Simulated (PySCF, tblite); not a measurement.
# C6H18BNSi: geometry, infrared bands and NMR shifts

Aim: predict the infrared bands and NMR shifts of C6H18BNSi (`[BH3-][N@H+]([SiH2]C=C)C(C)(C)C`).

The runs use tblite 0.8.0 and PySCF 2.14.0, with density-fitted response routines of our own; the level of theory stands in each step. All values are computed, except where a source is named. Atoms count from 0, in the outputs and in this text.

## Step 1: The starting structure

27 atoms, charge 0, multiplicity 1; geometry from: force field or distance geometry start.

Bonds of the start (Å): B0–N1 1.53, N1–Si2 1.77, Si2–C3 1.83, C3–C4 1.34, N1–C5 1.44, C5–C6 1.54, C5–C7 1.50, C5–C8 1.52, B0–H9 1.19, B0–H10 1.19, B0–H11 1.20, N1–H12 1.04, Si2–H13 1.45, Si2–H14 1.48, C3–H15 1.08, C4–H16 1.09, C4–H17 1.08, C6–H18 1.09, C6–H19 1.11, C6–H20 1.12, C7–H21 1.09, C7–H22 1.13, C7–H23 1.09, C8–H24 1.12, C8–H25 1.13, C8–H26 1.10.

## Step 2: Optimising the geometry with GFN2-xTB

Job settings and geometry (Å):

```
{"job": {"kind": "relax", "xc": "GFN2-xTB", "basis": "xTB"}, "charge": 0, "multiplicity": 1}
B     -0.437000    -0.453000    -1.980900
N     -0.008900     0.118300    -0.623400
Si     1.417300    -0.795200    -0.125600
C      2.906800     0.264700    -0.271600
C      3.865800     0.179300     0.666000
C     -1.081000     0.174900     0.333800
C     -2.013600     1.347100    -0.011600
C     -0.664500     0.484400     1.743700
C     -1.958800    -1.054700     0.217600
H      0.289000    -0.014300    -2.809700
H     -1.549000    -0.136300    -2.267600
H     -0.330300    -1.649000    -1.911600
H      0.281600     1.097400    -0.809000
H      1.402200    -1.379700     1.200500
H      1.613900    -1.903500    -1.088100
H      2.983000     0.945400    -1.110600
H      3.710300    -0.523900     1.482200
H      4.771200     0.771200     0.628400
H     -2.349800     1.301000    -1.048900
H     -1.429200     2.257500     0.232800
H     -2.849800     1.305600     0.730700
H      0.023100    -0.213900     2.214000
H     -1.606100     0.425900     2.369500
H     -0.348500     1.525200     1.780400
H     -2.630900    -1.171200     1.102800
H     -2.626800    -0.894100    -0.679200
H     -1.400000    -1.982600     0.047500
```

Launch:

```console
$ OMP_NUM_THREADS=1 python probes_run.py task.json out
```

This one command runs all jobs of the session in turn.

The program printed:

```text
step      E/eV     max force
  0    -758.14817    2.080
  1    -758.44993    1.120
  2    -758.56890    0.880
  3    -758.64126    0.640
  4    -758.73076    0.488
  5    -758.79325    0.519
  6    -758.83607    0.414
  7    -758.87471    0.361
  8    -758.91042    0.380
  9    -758.93552    0.371
 10    -758.95238    0.318
 11    -758.96481    0.209
 12    -758.97491    0.209
 13    -758.98562    0.272
 14    -758.99683    0.324
 15    -759.00788    0.316
 16    -759.01835    0.246
 17    -759.02768    0.207
 18    -759.03556    0.204
 19    -759.04346    0.283
 20    -759.05225    0.321
 21    -759.06069    0.285
 22    -759.06806    0.203
 23    -759.07484    0.213
 24    -759.08197    0.235
 25    -759.08951    0.266
 26    -759.09638    0.214
 27    -759.10212    0.141
 28    -759.10746    0.155
 29    -759.11304    0.196
 30    -759.11871    0.194
 31    -759.12392    0.133
 32    -759.12845    0.163
 33    -759.13267    0.163
 34    -759.13671    0.139
 35    -759.14034    0.120
 36    -759.14343    0.112
 37    -759.14581    0.159
 38    -759.14851    0.157
 39    -759.15114    0.119
 40    -759.15459    0.079
 41    -759.15562    0.074
 42    -759.15699    0.054
 43    -759.15750    0.051
 44    -759.15797    0.051
 45    -759.15838    0.047
 46    -759.15889    0.046
 47    -759.15941    0.047
 48    -759.15994    0.052
 49    -759.16046    0.049
 50    -759.16101    0.050
 51    -759.16157    0.051
 52    -759.16209    0.066
 53    -759.16254    0.067
 54    -759.16292    0.052
 55    -759.16323    0.033
 56    -759.16346    0.034
 57    -759.16366    0.042
 58    -759.16388    0.045
 59    -759.16413    0.037
 60    -759.16438    0.030
 61    -759.16460    0.034
 62    -759.16486    0.042
 63    -759.16521    0.053
 64    -759.16564    0.049
 65    -759.16605    0.041
 66    -759.16640    0.050
 67    -759.16681    0.055
 68    -759.16747    0.066
 69    -759.16862    0.079
 70    -759.17019    0.086
 71    -759.17186    0.090
 72    -759.17329    0.098
 73    -759.17477    0.079
 74    -759.17629    0.085
 75    -759.17884    0.115
 76    -759.18068    0.106
 77    -759.18319    0.095
 78    -759.18587    0.113
 79    -759.18804    0.128
 80    -759.19059    0.167
 81    -759.19304    0.101
 82    -759.19753    0.117
 83    -759.19992    0.116
 84    -759.20297    0.109
 85    -759.20485    0.091
 86    -759.20653    0.072
 87    -759.20817    0.073
 88    -759.20923    0.069
 89    -759.21013    0.049
 90    -759.21083    0.091
 91    -759.21168    0.049
 92    -759.21276    0.058
 93    -759.21330    0.052
 94    -759.21415    0.059
 95    -759.21535    0.065
 96    -759.21719    0.099
 97    -759.21942    0.114
 98    -759.22157    0.103
 99    -759.22347    0.103
100    -759.22536    0.116
101    -759.22739    0.103
102    -759.22928    0.065
103    -759.23024    0.061
104    -759.23105    0.057
105    -759.23209    0.062
106    -759.23310    0.056
107    -759.23400    0.076
108    -759.23466    0.047
109    -759.23527    0.062
110    -759.23588    0.050
111    -759.23669    0.057
112    -759.23708    0.049
113    -759.23757    0.042
114    -759.23810    0.047
115    -759.23855    0.057
116    -759.23908    0.051
117    -759.23966    0.054
118    -759.24020    0.045
119    -759.24058    0.043
120    -759.24087    0.048
121    -759.24115    0.038
122    -759.24146    0.041
123    -759.24173    0.024
124    -759.24189    0.020
125    -759.24200    0.023
126    -759.24218    0.028
127    -759.24239    0.034
128    -759.24258    0.029
129    -759.24273    0.028
130    -759.24290    0.026
131    -759.24313    0.033
132    -759.24338    0.037
133    -759.24359    0.030
134    -759.24373    0.022
135    -759.24386    0.020
136    -759.24404    0.032
137    -759.24427    0.039
138    -759.24456    0.044
139    -759.24489    0.049
140    -759.24524    0.043
141    -759.24558    0.038
142    -759.24586    0.040
143    -759.24608    0.031
144    -759.24627    0.034
145    -759.24649    0.030
146    -759.24670    0.034
147    -759.24686    0.026
148    -759.24699    0.022
149    -759.24711    0.023
150    -759.24725    0.032
151    -759.24740    0.028
152    -759.24754    0.026
153    -759.24768    0.027
154    -759.24781    0.029
155    -759.24793    0.032
156    -759.24803    0.023
157    -759.24811    0.026
158    -759.24821    0.025
159    -759.24835    0.034
160    -759.24853    0.041
161    -759.24873    0.033
162    -759.24893    0.038
163    -759.24915    0.031
164    -759.24941    0.040
165    -759.24974    0.042
166    -759.25012    0.053
167    -759.25053    0.058
168    -759.25097    0.052
169    -759.25141    0.057
170    -759.25191    0.049
171    -759.25233    0.048
172    -759.25273    0.048
173    -759.25324    0.059
174    -759.25384    0.058
175    -759.25413    0.088
176    -759.25469    0.040
177    -759.25494    0.035
178    -759.25535    0.049
179    -759.25552    0.066
180    -759.25585    0.054
181    -759.25615    0.033
182    -759.25641    0.040
183    -759.25666    0.069
184    -759.25687    0.027
185    -759.25712    0.041
186    -759.25727    0.042
187    -759.25745    0.032
188    -759.25765    0.026
189    -759.25777    0.022
190    -759.25788    0.025
191    -759.25795    0.032
192    -759.25805    0.021
193    -759.25812    0.022
194    -759.25823    0.020
195    -759.25831    0.027
196    -759.25848    0.035
197    -759.25867    0.033
198    -759.25887    0.045
199    -759.25900    0.048
200    -759.25929    0.031
201    -759.25957    0.027
202    -759.25981    0.025
203    -759.26001    0.033
204    -759.26017    0.027
205    -759.26033    0.020
206    -759.26046    0.023
207    -759.26059    0.021
208    -759.26070    0.021
209    -759.26078    0.036
210    -759.26088    0.023
211    -759.26100    0.020
212    -759.26119    0.025
213    -759.26132    0.028
214    -759.26151    0.036
215    -759.26168    0.049
216    -759.26187    0.039
217    -759.26209    0.035
218    -759.26236    0.029
219    -759.26264    0.029
220    -759.26290    0.036
221    -759.26313    0.032
222    -759.26331    0.033
223    -759.26348    0.024
224    -759.26362    0.025
225    -759.26373    0.021
226    -759.26383    0.020
227    -759.26391    0.019
228    -759.26399    0.021
229    -759.26407    0.016
230    -759.26414    0.018
231    -759.26421    0.018
232    -759.26429    0.021
233    -759.26437    0.020
234    -759.26443    0.016
235    -759.26447    0.012
236    -759.26451    0.012
237    -759.26453    0.010
238    -759.26455    0.009
```

The steps of the relaxation: (not every step is listed)

```tsv
step	energy from step 0 (eV)	largest force (eV/Å)
0	0.0000	2.0797
1	-0.3018	1.1198
2	-0.4207	0.8802
3	-0.4931	0.6401
4	-0.5826	0.4876
5	-0.6451	0.5195
6	-0.6879	0.4135
7	-0.7265	0.3610
8	-0.7622	0.3801
30	-0.9705	0.1942
52	-1.0139	0.0656
74	-1.0281	0.0848
96	-1.0690	0.0987
118	-1.0920	0.0447
140	-1.0971	0.0427
162	-1.1008	0.0380
184	-1.1087	0.0275
206	-1.1123	0.0235
228	-1.1158	0.0206
233	-1.1162	0.0200
234	-1.1163	0.0160
235	-1.1163	0.0117
236	-1.1163	0.0121
237	-1.1164	0.0102
238	-1.1164	0.0093
```

Close pairs (by a distance rule), those that changed most:

```tsv
bond	before (Å)	after (Å)	change (Å)
B0–N1	1.534	1.680	+0.146
C7–H22	1.132	1.087	-0.045
C8–H25	1.130	1.086	-0.044
Si2–C3	1.834	1.878	+0.044
N1–C5	1.438	1.478	+0.040
C6–H20	1.119	1.088	-0.031
C5–C7	1.502	1.533	+0.031
C8–H24	1.118	1.087	-0.030
```

The final coordinates are the input of the step that follows.

## Step 3: Harmonic vibrations with GFN2-xTB

Job settings and geometry (Å):

```
{"job": {"kind": "ir", "xc": "GFN2-xTB", "basis": "xTB"}, "charge": 0, "multiplicity": 1}
B     -0.098508     0.176617    -1.998956
N     -0.010183     0.255801    -0.323602
Si     1.356560    -0.822396     0.112157
C      2.912557     0.155976    -0.272931
C      4.131955    -0.282768    -0.001831
C     -1.280931     0.164312     0.426571
C     -2.359043     1.007851    -0.259238
C     -1.079777     0.715710     1.843145
C     -1.735192    -1.289963     0.488247
H      1.026329    -0.042019    -2.361010
H     -0.478687     1.237805    -2.384848
H     -0.818267    -0.724495    -2.287445
H      0.302649     1.217141    -0.229014
H      1.326552    -1.076995     1.565749
H      1.199115    -2.097922    -0.574473
H      2.813033     1.107475    -0.782562
H      4.293378    -1.229125     0.488399
H      5.021972     0.273981    -0.251759
H     -2.563561     0.626691    -1.253350
H     -2.038134     2.043483    -0.348899
H     -3.276480     0.981722     0.324375
H     -0.345448     0.138036     2.396846
H     -2.018680     0.681105     2.390485
H     -0.748616     1.752586     1.807007
H     -2.734388    -1.352274     0.912330
H     -1.755585    -1.706810    -0.514039
H     -1.062515    -1.885102     1.100808
```

The program printed:

```text
mode    cm-1     km/mol
  1      32.5      1.35
  2      78.9      1.06
  3      95.8      0.04
  4     131.0      5.74
  5     181.7      2.70
  6     205.8      1.91
  7     230.3     10.23
  8     237.3      4.40
  9     246.3      2.36
 10     263.3      9.65
 11     278.5      6.11
 12     309.5      6.73
 13     332.9      6.12
 14     365.3      1.46
 15     407.1      6.54
 16     423.2      5.47
 17     430.3      4.20
 18     476.2      3.50
 19     537.2     27.02
 20     580.2     66.54
 21     625.8     40.35
 22     694.4    165.27
 23     735.8     27.86
 24     762.8    206.63
 25     805.1     73.73
 26     825.8    167.81
 27     884.9     54.99
 28     906.2     43.63
 29     919.6     12.54
 30     949.0      4.64
 31     958.2      2.60
 32     965.4      0.77
 33     990.7     58.72
 34     995.7     54.34
 35    1012.9      9.85
 36    1021.2     16.69
 37    1032.0      7.75
 38    1044.4     20.74
 39    1167.0    244.01
 40    1188.1     45.59
 41    1230.6    137.83
 42    1244.7     76.03
 43    1258.3     29.32
 44    1264.5     39.62
 45    1272.3      0.59
 46    1337.0     48.80
 47    1400.5     16.09
 48    1404.9      8.33
 49    1419.7      1.71
 50    1425.8     12.17
 51    1479.9      0.35
 52    1485.4      1.30
 53    1489.6      1.27
 54    1496.1      2.86
 55    1504.5      1.20
 56    1508.0     10.43
 57    1666.5     16.32
 58    2157.9    373.36
 59    2324.3    173.22
 60    2344.0    352.42
 61    2443.7    281.03
 62    2473.8    181.54
 63    3017.0     22.52
 64    3025.8     20.73
 65    3030.0     30.70
 66    3034.5     13.31
 67    3036.0     28.77
 68    3040.5     18.77
 69    3045.1     81.64
 70    3056.0     29.51
 71    3060.0     10.56
 72    3080.1     33.90
 73    3084.5      7.98
 74    3105.4     44.30
 75    3359.5      5.42
```

Which atoms move in the most intense modes:

```tsv
cm⁻¹	km/mol	atoms
763	206.6	H13 50 %, H14 16 %, N1 13 %
826	167.8	H13 42 %, H14 38 %
1167	244.0	H10 33 %, H11 29 %, H9 24 %, B0 10 %
2158	373.4	H13 95 %
2324	173.2	H14 91 %
2344	352.4	H9 84 %
2444	281.0	H10 81 %
2474	181.5	H11 82 %, H10 10 %
```

## Step 4: NMR shieldings: PBE0/pcSseg-1

Settings changed since step 3:

```diff
@@ -1,2 +1,2 @@
-{"job": {"kind": "ir", "xc": "GFN2-xTB", "basis": "xTB"}, "charge": 0, "multiplicity": 1}
+{"job": {"kind": "nmr", "xc": "PBE0", "basis": "pcSseg-1"}, "charge": 0, "multiplicity": 1}
 B     -0.098508     0.176617    -1.998956
```

With the program's defaults for keys left out, this is: GIAO PBE0/pcSseg-1 NMR shielding, non-relativistic, gas phase.

The program printed:

```text
coarse grid: 21448 points
cycle   1  E = -607.8362745981  dE =  6.880e-01  |g| = 5.634e-01  |ddm| = 4.363e+00
cycle   2  E = -607.8443393159  dE = -8.065e-03  |g| = 5.578e-01  |ddm| = 1.149e+00
cycle   3  E = -607.9277979128  dE = -8.346e-02  |g| = 3.977e-02  |ddm| = 5.480e-01
cycle   4  E = -607.9280702766  dE = -2.724e-04  |g| = 2.470e-02  |ddm| = 6.745e-02
cycle   5  E = -607.9282136102  dE = -1.433e-04  |g| = 8.387e-03  |ddm| = 2.559e-02
cycle   6  E = -607.9282305062  dE = -1.690e-05  |g| = 2.221e-03  |ddm| = 7.828e-03
cycle   7  E = -607.9282317490  dE = -1.243e-06  |g| = 5.100e-04  |ddm| = 2.329e-03
final grid: 198072 points
cycle   8  E = -607.9817940127  dE = -1.104e-04  |g| = 1.066e-02  |ddm| = 6.399e-02
cycle   9  E = -607.9817875539  dE =  6.459e-06  |g| = 1.185e-02  |ddm| = 2.100e-02
cycle  10  E = -607.9818237669  dE = -3.621e-05  |g| = 1.369e-03  |ddm| = 1.162e-02
cycle  11  E = -607.9818241577  dE = -3.908e-07  |g| = 4.470e-04  |ddm| = 1.659e-03
cycle  12  E = -607.9818241996  dE = -4.192e-08  |g| = 1.161e-04  |ddm| = 4.059e-04
cycle  13  E = -607.9818242026  dE = -2.961e-09  |g| = 4.788e-05  |ddm| = 1.509e-04
cycle  14  E = -607.9818242031  dE = -5.502e-10  |g| = 1.252e-05  |ddm| = 4.417e-05
converged SCF energy = -607.9818242031

GIAO shielding tensors (ppm)
atom      isotropic    diamagn.    paramagn.     s11        s22        s33       span
  0 B      125.262     192.546     -67.284    109.236    116.735    149.814     40.579
  1 N      208.915     327.812    -118.897    172.868    196.942    256.936     84.068
  2 Si     392.144     883.449    -491.304    354.445    380.124    441.865     87.420
  3 C       46.795     264.005    -217.210    -71.798     48.708    163.475    235.273
  4 C       42.688     251.442    -208.754    -88.101     46.599    169.567    257.668
  5 C      134.067     239.510    -105.442    118.336    124.305    159.562     41.227
  6 C      154.950     247.774     -92.824    138.628    146.628    179.593     40.965
  7 C      153.522     249.766     -96.244    131.692    142.893    185.981     54.288
  8 C      163.909     249.853     -85.944    145.810    158.017    187.901     42.091
  9 H       29.795      32.415      -2.620     25.836     28.799     34.751      8.915
 10 H       29.707      33.127      -3.420     26.057     27.926     35.138      9.081
 11 H       29.662      33.272      -3.610     26.479     27.695     34.812      8.332
 12 H       29.931      38.813      -8.882     24.006     27.522     38.265     14.259
 13 H       26.479      33.011      -6.531     21.757     27.287     30.394      8.637
 14 H       27.022      31.965      -4.942     23.493     26.198     31.375      7.882
 15 H       25.415      33.410      -7.994     22.162     24.287     29.797      7.635
 16 H       25.636      30.265      -4.629     21.394     24.861     30.652      9.258
 17 H       25.090      27.262      -2.172     21.478     24.482     29.309      7.830
 18 H       29.131      31.144      -2.012     24.412     28.680     34.302      9.890
 19 H       30.645      31.729      -1.084     27.095     28.110     36.730      9.636
 20 H       30.868      31.191      -0.323     26.996     28.439     37.169     10.173
 21 H       29.857      32.601      -2.744     25.194     29.367     35.009      9.815
 22 H       30.494      31.786      -1.292     26.520     27.885     37.077     10.557
 23 H       30.857      32.586      -1.728     27.870     28.236     36.466      8.596
 24 H       30.860      31.663      -0.803     26.522     28.577     37.483     10.961
 25 H       29.442      32.107      -2.665     24.924     28.832     34.569      9.645
 26 H       30.781      32.365      -1.584     26.202     29.535     36.606     10.404
```

Run time: 3.1 min. Hardware: 1 thread of Intel Xeon at 2.50GHz, shared host; peak memory 1.2 GiB.

Shifts follow as δ = σ(reference) − σ, with reference shieldings (ppm) from runs at the same level and on the same kind of geometry: 1H TMS 31.72, 13C TMS 186.9, 29Si TMS 349.2, 15N NH3 267.7, 11B BF3·OEt2 100.1. The references are single molecules in the gas phase, so shifts against H2O, NH3, PH3, H3PO4 or CFCl3 are not on the usual liquid scales and can be off by tens of ppm. Atoms listed in one row are averaged.

```tsv
atoms	environment	σ (ppm)	δ (ppm)	δ scaled to CDCl3
C4	terminal =CH2 carbon	42.7	144.2	138.9
C3	alkene CH	46.8	140.1	134.9
C5	fully substituted sp3 carbon bonded to N	134.1	52.9	49.7
C6, C7, C8	methyl carbon	157.5	29.5	26.8
H17	hydrogen on a terminal =CH2 carbon	25.09	6.63	6.35
H15	hydrogen on an alkene CH	25.42	6.30	6.05
H16	hydrogen on a terminal =CH2 carbon	25.64	6.08	5.84
H13	hydrogen on a silicon bonded to C, N	26.48	5.24	–
H14	hydrogen on a silicon bonded to C, N	27.02	4.69	–
H9, H10, H11	hydrogen on a boron bonded to N	29.72	2.00	–
H12	hydrogen on a donor nitrogen of a Lewis adduct	29.93	1.79	–
H18, H19, H20, H21, H22 and 4 more	hydrogen on a methyl carbon	30.33	1.39	1.42
B0	boron bonded to N, 3 H	125.3	-25.2	–
N1	donor nitrogen of a Lewis adduct	208.9	58.8	–
Si2	silicon bonded to C, N, 2 H	392.1	-43.0	–
```

The scaled column applies a straight-line fit of computed shieldings to shifts measured in CDCl3 (root-mean-square error 0.16 ppm for H, 1.9 ppm for C).

The run also stored atomic charges by several schemes (e):

```tsv
atoms	Mulliken	IAO	Hirshfeld	ESP fit
B0	-0.12	-0.41	-0.09	-0.14
N1	-0.65	-0.41	-0.09	-0.74
Si2	0.74	0.88	0.40	0.55
C3	-0.49	-0.42	-0.13	-0.26
C4	-0.16	-0.27	-0.08	-0.37
C5	-0.40	0.15	0.09	0.83
C6, C7, C8	-0.15	-0.42	-0.12	-0.60
```

Mayer bond orders: B0–N1 0.57, N1–Si2 0.74, Si2–C3 0.90, C3–C4 2.01, N1–C5 0.82, C5–C6 1.03, C5–C7 1.02, C5–C8 1.02.

## Step 5: Summary of results

```
                                                               quantity                                               value
                              strongest single infrared mode (GFN2-xTB)                               2158 cm⁻¹, 373 km/mol
                                           zero-point energy (GFN2-xTB)                                      142.9 kcal/mol
13C shifts against TMS (PBE0/pcSseg-1, means over atoms taken as alike)                        144.2, 140.1, 52.9, 29.5 ppm
 1H shifts against TMS (PBE0/pcSseg-1, means over atoms taken as alike)  6.63, 6.30, 6.08, 5.24, 4.69, 2.00, 1.79, 1.39 ppm
                            11B shifts against BF3·OEt2 (PBE0/pcSseg-1)                                           -25.2 ppm
                                 15N shifts against NH3 (PBE0/pcSseg-1)                                            58.8 ppm
                                29Si shifts against TMS (PBE0/pcSseg-1)                                           -43.0 ppm
```

The optimisation took 238 steps and gained 1.116 eV; among the close pairs (by a distance rule), B0–N1 changed most, from 1.534 to 1.680 Å. No mode is imaginary among the 75: a minimum at this level. The strongest single mode, at 2158 cm⁻¹, moves mainly H13. Unscaled tight-binding wavenumbers are off by several per cent, some by more. Its intensities can rank the bands wrongly. The most deshielded carbon is C4 (terminal =CH2 carbon), at 144.2 ppm: as expected for a trigonal carbon in a double bond. At PBE0/pcSseg-1: Shielding is most anisotropic at C4 (span 258 ppm, paramagnetic term -209 ppm).
